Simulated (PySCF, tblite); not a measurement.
# C2H8AlO4S−: dynamics, then NMR shifts on frames

Aim: move C2H8AlO4S− (`C[O+]([AlH3-])CS(=O)(=O)[O-]`) away from its starting geometry and see how NMR shifts follow the geometry.

Computed with tblite 0.8.0 and PySCF 2.14.0, with density-fitted response routines of our own, on a single molecule in the gas phase. Atoms count from 0, in the outputs and in this text.

### Step 1. The molecule as given

16 atoms, charge -1, multiplicity 1; geometry from: GFN2-xTB.

Bonds of the start (Å): C0–O1 1.42, O1–Al2 1.83, O1–C3 1.41, C3–S4 1.86, S4–O5 1.45, S4–O6 1.45, S4–O7 1.46, C0–H8 1.09, C0–H9 1.09, C0–H10 1.09, Al2–H11 1.59, Al2–H12 1.57, Al2–H13 1.59, C3–H14 1.09, C3–H15 1.09.

### Step 2. Dynamics with GFN2-xTB

Job settings and geometry (Å):

```
{"job": {"kind": "md", "xc": "GFN2-xTB", "basis": "xTB", "temperature": 600, "steps": 2000, "every": 50, "frames": 5}, "charge": -1, "multiplicity": 1}
C      0.252128    -0.826195     1.200433
O      0.594368    -0.141774     0.007933
Al     2.054496     0.824328    -0.528204
C     -0.417456    -0.152212    -0.966869
S     -2.076596     0.190426    -0.202605
O     -1.818326     1.184415     0.827158
O     -2.878098     0.650512    -1.322542
O     -2.474163    -1.111321     0.321194
H     -0.594333    -0.329528     1.676013
H     -0.017708    -1.861235     0.976742
H      1.139038    -0.785450     1.833800
H      2.952983     0.523461     0.748812
H      1.577101     2.306161    -0.757486
H      2.402723     0.025737    -1.861970
H     -0.206589     0.637278    -1.686686
H     -0.497167    -1.125659    -1.455222
```

Method: GFN2-xTB Langevin dynamics, gas phase.

Started as:

```
> OMP_NUM_THREADS=1 python probes_run.py task.json out
```

The driver reads the jobs from task.json and runs them one after another.

Log:

```text
t/fs     T/K      E/eV
    0.0   487.9   -795.82429
   25.0   224.8   -795.31239
   50.0   441.6   -795.43418
   75.0   288.5   -795.03058
  100.0   394.5   -795.24152
  125.0   312.6   -795.04201
  150.0   446.4   -795.14333
  175.0   422.5   -794.85472
  200.0   665.3   -795.09627
  225.0   661.9   -794.95190
  250.0   597.3   -794.89087
  275.0   516.7   -794.70165
  300.0   601.1   -794.73837
  325.0   794.8   -795.13494
  350.0   815.5   -795.40399
  375.0   829.4   -795.81586
  400.0   669.1   -795.92091
  425.0   715.3   -796.06714
  450.0   612.4   -796.29307
  475.0   647.7   -796.16104
  500.0   558.5   -795.96138
  525.0   470.3   -796.00463
  550.0   493.8   -796.28565
  575.0   484.8   -796.29968
  600.0   410.3   -796.26678
  625.0   310.0   -796.37287
  650.0   240.4   -796.22334
  675.0   377.5   -796.38117
  700.0   515.3   -796.49515
  725.0   506.9   -796.32800
  750.0   486.4   -796.40634
  775.0   438.2   -796.09809
  800.0   623.7   -796.37395
  825.0   465.6   -796.36107
  850.0   467.2   -796.36511
  875.0   380.0   -796.24877
  900.0   309.9   -796.30987
  925.0   648.3   -796.25734
  950.0   652.3   -796.24511
  975.0   607.6   -796.09099
 1000.0   548.4   -796.10805
```

Distance from the start (root mean square after alignment): 0 fs 0.00 Å, 200 fs 0.41 Å, 400 fs 1.24 Å, 600 fs 2.01 Å, 800 fs 1.78 Å, 1000 fs 1.92 Å.

Positions (Å) and forces (eV/Å) at 1000 fs:

```xyz
16

C    -0.200   -1.650    1.873    0.516   -3.453   -1.431
O    -0.172   -1.280    0.511   -0.294    0.064   -0.405
Al   -0.272    2.192    2.657   -1.347   -0.543    2.424
C    -1.381   -0.886   -0.049    0.578    1.251    0.286
S    -2.265    0.639    0.657   -0.399   -2.078    1.933
O    -1.339    1.473    1.536   -0.602   -0.052   -0.925
O    -2.819    1.304   -0.500    0.135    0.154    0.376
O    -3.204   -0.065    1.553    0.175    1.117   -0.965
H    -0.234   -0.835    2.473   -0.057    2.374    1.894
H    -1.071   -2.315    2.049    0.228    0.236    0.064
H     0.743   -2.277    2.062   -1.095    0.908   -0.295
H     0.871    2.318    1.851    2.465    0.434   -1.776
H     0.065    0.920    3.818   -0.343    0.488   -0.321
H    -0.763    3.596    3.342   -0.227   -0.344   -0.243
H    -1.103   -0.445   -1.015   -0.532   -0.884   -0.055
H    -2.231   -1.598    0.079    0.799    0.327   -0.562
```

### Step 3. NMR shieldings: 250 fs, PBE0/pcSseg-1

Job settings and geometry (Å):

```
{"job": {"kind": "nmr", "xc": "PBE0", "basis": "pcSseg-1", "pop": false}, "charge": -1, "multiplicity": 1}
C     -0.448400    -1.051600     1.794700
O      0.049500    -0.715800     0.483800
Al     1.037200     0.810400    -0.000100
C     -0.821600    -0.790100    -0.646000
S     -2.346500     0.144300    -0.206000
O     -1.841200     1.301100     0.550600
O     -3.108800     0.491100    -1.461400
O     -3.084400    -0.839600     0.656900
H     -1.386200    -0.692300     2.168100
H     -0.468900    -2.133800     1.653700
H      0.313900    -0.846300     2.423000
H      1.659400     1.186200     1.347200
H      0.742200     2.097100    -0.864200
H      2.152700    -0.129600    -0.940400
H     -0.253800    -0.661800    -1.531900
H     -1.204700    -1.829900    -0.693000
```

Method: GIAO PBE0/pcSseg-1 NMR shielding, non-relativistic, gas phase.

Log:

```text
coarse grid: 14728 points
cycle   1  E = -1021.3348444085  dE =  1.631e+00  |g| = 1.369e+00  |ddm| = 3.774e+00
cycle   2  E = -1020.5277373367  dE =  8.071e-01  |g| = 2.501e+00  |ddm| = 3.103e+00
cycle   3  E = -1021.6705163264  dE = -1.143e+00  |g| = 1.899e-01  |ddm| = 2.235e+00
cycle   4  E = -1021.6762171979  dE = -5.701e-03  |g| = 1.164e-01  |ddm| = 2.622e-01
cycle   5  E = -1021.6786076280  dE = -2.390e-03  |g| = 4.180e-02  |ddm| = 1.072e-01
cycle   6  E = -1021.6789153285  dE = -3.077e-04  |g| = 1.087e-02  |ddm| = 3.720e-02
cycle   7  E = -1021.6789364028  dE = -2.107e-05  |g| = 3.475e-03  |ddm| = 9.545e-03
cycle   8  E = -1021.6789385058  dE = -2.103e-06  |g| = 6.747e-04  |ddm| = 2.709e-03
final grid: 133864 points
cycle   9  E = -1021.7697927531  dE = -2.548e-05  |g| = 1.399e-02  |ddm| = 2.642e-02
cycle  10  E = -1021.7697516689  dE =  4.108e-05  |g| = 2.061e-02  |ddm| = 2.177e-02
cycle  11  E = -1021.7698267400  dE = -7.507e-05  |g| = 2.164e-03  |ddm| = 1.370e-02
cycle  12  E = -1021.7698276366  dE = -8.966e-07  |g| = 3.431e-04  |ddm| = 1.844e-03
cycle  13  E = -1021.7698276507  dE = -1.409e-08  |g| = 1.982e-04  |ddm| = 3.620e-04
cycle  14  E = -1021.7698276578  dE = -7.071e-09  |g| = 4.205e-05  |ddm| = 1.800e-04
cycle  15  E = -1021.7698276580  dE = -2.792e-10  |g| = 1.798e-05  |ddm| = 4.063e-05
converged SCF energy = -1021.7698276580

GIAO shielding tensors (ppm)
atom      isotropic    diamagn.    paramagn.     s11        s22        s33       span
  0 C      126.372     243.469    -117.097     91.880    101.607    185.628     93.748
  1 O      301.492     404.665    -103.172    262.133    293.037    349.307     87.174
  2 Al     432.537     796.341    -363.804    380.546    431.338    485.726    105.180
  3 C      102.131     253.828    -151.697     81.002     97.688    127.703     46.701
  4 S      161.903    1048.686    -886.782      0.614    223.344    261.752    261.138
  5 O      109.580     404.514    -294.933     66.958     94.020    167.763    100.805
  6 O       62.139     398.078    -335.939     -5.215     42.333    149.299    154.514
  7 O       27.409     403.144    -375.735    -20.569      3.905     98.891    119.460
  8 H       26.279      30.132      -3.853     20.865     27.843     30.129      9.265
  9 H       28.489      30.335      -1.846     23.598     25.849     36.020     12.422
 10 H       29.652      33.076      -3.425     25.463     27.643     35.849     10.386
 11 H       28.035      32.326      -4.291     24.446     26.514     33.145      8.699
 12 H       27.046      30.649      -3.603     23.391     26.384     31.362      7.970
 13 H       26.723      30.529      -3.806     23.544     25.370     31.256      7.712
 14 H       27.180      33.231      -6.051     23.407     27.941     30.191      6.783
 15 H       27.582      31.921      -4.339     24.419     26.734     31.592      7.172
```

Wall time 31 s (1 thread of Intel Xeon Platinum 8488C, shared host); peak memory 0.85 GiB.

Shifts follow as δ = σ(reference) − σ, with reference shieldings (ppm) from runs at the same level and on the same kind of geometry: 1H TMS 31.72, 13C TMS 186.9, 17O H2O 336.1, 33S CS2 504, 27Al AlH4- 490.0. The references are single molecules in the gas phase, so shifts against H2O, NH3, PH3, H3PO4 or CFCl3 are not on the usual liquid scales and can be off by tens of ppm. Shifts against hydride references such as AlH4− lie on their own scale. Each atom is listed at this fixed geometry, with no averaging over motion; a spectrum would average atoms that exchange fast.

```tsv
atoms	environment	σ (ppm)	δ (ppm)
C3	sp3 CH2 bonded to O and S	102.1	84.8
C0	methyl carbon bonded to O	126.4	60.6
H8	hydrogen on a methyl carbon bonded to O	26.28	5.44
H13	hydrogen on an aluminium bonded to O	26.72	4.99
H12	hydrogen on an aluminium bonded to O	27.05	4.67
H14	hydrogen on an sp3 CH2 bonded to O and S	27.18	4.54
H15	hydrogen on an sp3 CH2 bonded to O and S	27.58	4.14
H11	hydrogen on an aluminium bonded to O	28.03	3.68
H9	hydrogen on a methyl carbon bonded to O	28.49	3.23
H10	hydrogen on a methyl carbon bonded to O	29.65	2.07
O7	oxygen of an anionic S–O group	27.4	308.7
O6	oxygen of an anionic S–O group	62.1	273.9
O5	oxygen of an anionic S–O group	109.6	226.5
O1	donor oxygen of a Lewis adduct	301.5	34.6
Al2	aluminium bonded to O, 3 H	432.5	57.4
S4	sulfonyl sulfur	162	342
```

### Step 4. Shielding tensors: 425 fs, PBE0/pcSseg-1

Job settings and geometry (Å):

```
{"job": {"kind": "nmr", "xc": "PBE0", "basis": "pcSseg-1", "pop": false}, "charge": -1, "multiplicity": 1}
C     -0.744400    -1.672900     2.047600
O     -0.631200    -1.485700     0.615900
Al     0.276500     1.351500     0.498000
C     -1.857100    -1.682800     0.087700
S     -2.843000     0.005700     0.344100
O     -1.612500     0.963400     0.432600
O     -3.526500     0.198300    -0.922400
O     -3.532200    -0.068500     1.626600
H     -1.505800    -1.119200     2.548900
H     -1.139800    -2.702500     2.107500
H      0.234400    -1.664300     2.480300
H      0.446600     2.854100     0.672900
H      0.912100     0.726900    -0.834300
H      0.857700     0.477700     1.809300
H     -1.692400    -1.759600    -0.987200
H     -2.361300    -2.566500     0.542900
```

With the program's defaults for keys left out, this is: GIAO PBE0/pcSseg-1 NMR shielding, non-relativistic, gas phase.

Log:

```text
coarse grid: 14728 points
cycle   1  E = -1021.4032145651  dE =  1.453e+00  |g| = 1.327e+00  |ddm| = 3.768e+00
cycle   2  E = -1020.8281318453  dE =  5.751e-01  |g| = 2.239e+00  |ddm| = 2.559e+00
cycle   3  E = -1021.7163017307  dE = -8.882e-01  |g| = 1.365e-01  |ddm| = 1.695e+00
cycle   4  E = -1021.7199245565  dE = -3.623e-03  |g| = 6.427e-02  |ddm| = 1.886e-01
cycle   5  E = -1021.7208360463  dE = -9.115e-04  |g| = 1.990e-02  |ddm| = 6.807e-02
cycle   6  E = -1021.7209107061  dE = -7.466e-05  |g| = 6.584e-03  |ddm| = 2.235e-02
cycle   7  E = -1021.7209178102  dE = -7.104e-06  |g| = 1.910e-03  |ddm| = 5.177e-03
final grid: 133864 points
cycle   8  E = -1021.8105459497  dE = -1.970e-05  |g| = 1.481e-02  |ddm| = 2.469e-02
cycle   9  E = -1021.8104956927  dE =  5.026e-05  |g| = 2.215e-02  |ddm| = 2.443e-02
cycle  10  E = -1021.8105851761  dE = -8.948e-05  |g| = 2.201e-03  |ddm| = 1.518e-02
cycle  11  E = -1021.8105861114  dE = -9.353e-07  |g| = 3.974e-04  |ddm| = 1.905e-03
cycle  12  E = -1021.8105861351  dE = -2.363e-08  |g| = 1.950e-04  |ddm| = 3.865e-04
cycle  13  E = -1021.8105861419  dE = -6.875e-09  |g| = 4.091e-05  |ddm| = 1.618e-04
cycle  14  E = -1021.8105861422  dE = -2.954e-10  |g| = 1.437e-05  |ddm| = 3.600e-05
converged SCF energy = -1021.8105861422

GIAO shielding tensors (ppm)
atom      isotropic    diamagn.    paramagn.     s11        s22        s33       span
  0 C      117.839     241.739    -123.900     72.498    102.155    178.865    106.368
  1 O      273.638     399.762    -126.124    240.275    265.208    315.432     75.157
  2 Al     439.479     795.808    -356.329    410.561    441.819    466.057     55.497
  3 C       80.938     252.380    -171.442     55.007     75.735    112.070     57.063
  4 S      160.797    1050.942    -890.145     24.590    158.010    299.791    275.201
  5 O      127.255     407.801    -280.546     54.444    112.677    214.643    160.198
  6 O       80.920     398.607    -317.687     36.460     54.735    151.566    115.106
  7 O       71.673     399.634    -327.961     33.051     54.094    127.874     94.823
  8 H       27.762      31.698      -3.936     23.973     27.593     31.719      7.746
  9 H       29.240      29.711      -0.472     25.364     27.645     34.710      9.346
 10 H       27.848      31.004      -3.156     23.503     26.381     33.659     10.156
 11 H       27.766      31.306      -3.540     24.257     26.288     32.752      8.495
 12 H       27.189      32.271      -5.082     24.413     25.985     31.169      6.756
 13 H       26.699      32.689      -5.990     22.864     27.782     29.453      6.589
 14 H       27.071      33.125      -6.054     23.391     26.493     31.328      7.937
 15 H       27.344      30.812      -3.468     24.073     27.493     30.467      6.394
```

Run time: 30 s. Hardware: 1 thread of Intel Xeon Platinum 8488C, shared host; peak memory 0.92 GiB.

This run: δ C3 106.0, C0 69.1, O7 264.4, O6 255.2, H13 5.02, H14 4.65 ppm.

[end of part 1 of 2]
